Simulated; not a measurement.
**B2H7NSi: rigid torsion scan from a Python script**

The task is a rigid torsion scan, for B2H7NSi.

All numbers are computed with an electronic-structure code through its Python package. Level of theory: r2SCAN0/cc-pVDZ.

### Step 1. The structure

Bond lengths: B1–B2 1.595 Å, B2–N3 1.512 Å, B2–Si4 1.986 Å, B1–H5 1.220 Å, B1–H6 1.226 Å, N3–H7 1.019 Å, N3–H8 1.110 Å, Si4–H9 1.472 Å, Si4–H10 1.464 Å, Si4–H11 1.396 Å. Angles (14 of 15 angles, heavy atoms first): B1–B2–N3 119.5°, B1–B2–Si4 119.5°, N3–B2–Si4 121.0°, B2–B1–H5 122.5°, B2–B1–H6 122.7°, B2–N3–H7 108.5°, B2–N3–H8 104.4°, B2–Si4–H9 104.5°, B2–Si4–H10 107.1°, B2–Si4–H11 109.4°, H5–B1–H6 114.7°, H7–N3–H8 105.2°, H9–Si4–H10 109.4°, H9–Si4–H11 111.8°.

The script holds or builds the structure itself.

### Step 2. Script

torsion_b2h7nsi.py reads:

```python
"""Energy of B2H7NSi as one group turns about a bond."""

import dft as az
from ase import Atoms

atoms = Atoms(["B", "B", "N", "Si", "H", "H", "H", "H", "H", "H", "H"], positions=[
    [-0.9078, 1.5586, 0.0828],
    [-0.2402, 0.1275, 0.3061],
    [-0.4843, -0.6146, 1.6012],
    [0.9521, -0.623, -1.0934],
    [-0.7913, 2.181, -0.9601],
    [-1.6346, 2.0875, 0.9158],
    [-0.8274, -1.5475, 1.379],
    [0.5297, -0.7701, 2.0247],
    [0.0798, -0.7983, -2.2664],
    [1.4, -1.9335, -0.6201],
    [1.9893, 0.2753, -1.349],
])

# start the scan from a relaxed geometry
first = az.Crystal.molecule_from_ase(atoms).calculation()
first = first.basis(gaussian="cc-pVDZ")
first = first.functional("r2scan0").relax(force_tolerance=0.02, max_steps=80)
atoms.positions = first.run(threads=1, pin="off").report["positions_ang"]

start = atoms.get_dihedral(0, 1, 2, 6)
energies = {}
for turn in range(0, 360, 40):
    turned = atoms.copy()
    turned.set_dihedral(0, 1, 2, 6, start + turn, indices=[2, 6, 7])
    job = az.Crystal.molecule_from_ase(turned).calculation().basis(gaussian="cc-pVDZ").functional("r2scan0")
    energies[round((start + turn) % 360)] = job.run(threads=1, pin="off").report["free_energy_ev"]
floor = min(energies.values())
print("dihedral B0-B1-N2-H6 (deg)   E - E(min) (kJ/mol)")
for angle, e in sorted(energies.items()):
    print(f"{angle:8d} {96.485332 * (e - floor):14.3f}  " + "#" * int(30 * (e - floor) / max(max(energies.values()) - floor, 1e-9)))
```

### Step 3. The calls as engine input

The engine receives this input (first run):

```yaml
crystal:
  periodic: [false, false, false]
  atoms:
    - { symbol: B, position_ang: [-0.9078, 1.5586, 0.0828] }
    - { symbol: B, position_ang: [-0.2402, 0.1275, 0.3061] }
    - { symbol: "N", position_ang: [-0.4843, -0.6146, 1.6012] }
    - { symbol: Si, position_ang: [0.9521, -0.623, -1.0934] }
    - { symbol: H, position_ang: [-0.7913, 2.181, -0.9601] }
    - { symbol: H, position_ang: [-1.6346, 2.0875, 0.9158] }
    - { symbol: H, position_ang: [-0.8274, -1.5475, 1.379] }
    - { symbol: H, position_ang: [0.5297, -0.7701, 2.0247] }
    - { symbol: H, position_ang: [0.0798, -0.7983, -2.2664] }
    - { symbol: H, position_ang: [1.4, -1.9335, -0.6201] }
    - { symbol: H, position_ang: [1.9893, 0.2753, -1.349] }
basis:
  gaussian:
    orbitals: cc-pVDZ
hamiltonian:
  xc: r2scan0
relax:
  f_tol: 0.02
  max_steps: 80
```

### Step 4. Running it

Started as:

```console
python torsion_b2h7nsi.py
```

Log:

```text
dihedral B0-B1-N2-H6 (deg)   E - E(min) (kJ/mol)
      21         13.398  ##
      61        107.611  ####################
     101        158.401  #############################
     141         52.253  #########
     181          0.000
     221         51.920  #########
     261        158.410  ##############################
     301        107.765  ####################
     341         13.706  ##
```

Run time: 3.1 min. Hardware: 1 thread of Arm Neoverse V1, shared host; peak memory 0.28 GiB.

### Step 5. How the relaxation of run 0 went

The steps of the relaxation:

```
step  energy from step 1 (eV)  largest force component (eV/Å)
   1                   0.0000                          3.3896
   2                  -0.5720                          1.4426
   3                  -0.7594                          0.6203
   4                  -0.9275                          1.2618
   5                  -1.1579                          2.2107
   6                  -1.4461                          2.4769
   7                  -1.7514                          2.0702
   8                  -1.9983                          2.1093
   9                  -2.1802                          1.6393
  10                  -2.3303                          1.4992
  11                  -2.4619                          0.4884
  12                  -2.5051                          0.2603
  13                  -2.5281                          0.3757
  14                  -2.5308                          0.4024
  15                  -2.4953                          0.8379
  16                  -2.5447                          0.2235
  17                  -2.5473                          0.1201
  18                  -2.5483                          0.0165
```

Step 1 is the start. Step 15 was tried and not accepted.

Before: Bond lengths: B1–B2 1.595 Å, B2–N3 1.512 Å, B2–Si4 1.986 Å, B1–H5 1.220 Å, B1–H6 1.226 Å, N3–H7 1.019 Å, N3–H8 1.110 Å, Si4–H9 1.472 Å, Si4–H10 1.464 Å, Si4–H11 1.396 Å. Angles (14 of 15 angles, heavy atoms first): B1–B2–N3 119.5°, B1–B2–Si4 119.5°, N3–B2–Si4 121.0°, B2–B1–H5 122.5°, B2–B1–H6 122.7°, B2–N3–H7 108.5°, B2–N3–H8 104.4°, B2–Si4–H9 104.5°, B2–Si4–H10 107.1°, B2–Si4–H11 109.4°, H5–B1–H6 114.7°, H7–N3–H8 105.2°, H9–Si4–H10 109.4°, H9–Si4–H11 111.8°.

After: Bond lengths: B1–B2 1.655 Å, B2–N3 1.390 Å, B2–Si4 2.051 Å, B1–H5 1.207 Å, B1–H6 1.208 Å, N3–H7 1.008 Å, N3–H8 1.009 Å, Si4–H9 1.496 Å, Si4–H10 1.502 Å, Si4–H11 1.496 Å. Angles (14 of 15 angles, heavy atoms first): B1–B2–N3 131.5°, B1–B2–Si4 112.2°, N3–B2–Si4 116.3°, B2–B1–H5 121.8°, B2–B1–H6 121.7°, B2–N3–H7 123.7°, B2–N3–H8 123.5°, B2–Si4–H9 111.5°, B2–Si4–H10 109.7°, B2–Si4–H11 113.2°, H5–B1–H6 115.9°, H7–N3–H8 112.8°, H9–Si4–H10 107.5°, H9–Si4–H11 107.1°.

Run 0 is this relaxation; the runs after it count from 1.

### Step 6. The engine's runs

One row for each of the 9 runs:

```
run  turn (°)  energy from run 1 (eV)  SCF cycles  CPU time (s)
  1         0                  0.0000          17           5.9
  2        40                  0.5381          15           5.4
  3        80                  1.6418          16           5.9
  4       120                  1.1169          15           5.3
  5       160                  0.1421          17           5.8
  6       200                  0.1389          15           5.5
  7       240                  1.1153          15           5.3
  8       280                  1.6417          16             6
  9       320                  0.5416          15           5.4
```

### Step 7. Results

```
              quantity     value
         runs compared         9
       range of energy  1.642 eV
lowest point, turn (°)         0
```

The lowest point lies at a turn of 0°, the highest 1.642 eV (158.4 kJ/mol) above it at 80°. The grid can miss the true lowest and highest points, and the rest of the molecule is held rigid. Run 0: After 16 moves the largest shift is 1.634 Å, of atom 8 (H). So large a move can change the bonding: the results belong to the relaxed structure. The scan is rigid and the energies are electronic, in a modest basis. With rigid groups the curve can differ much from the relaxed path, the start wasn't checked as a minimum of this torsion, and equivalent turns needn't return to the same energy.
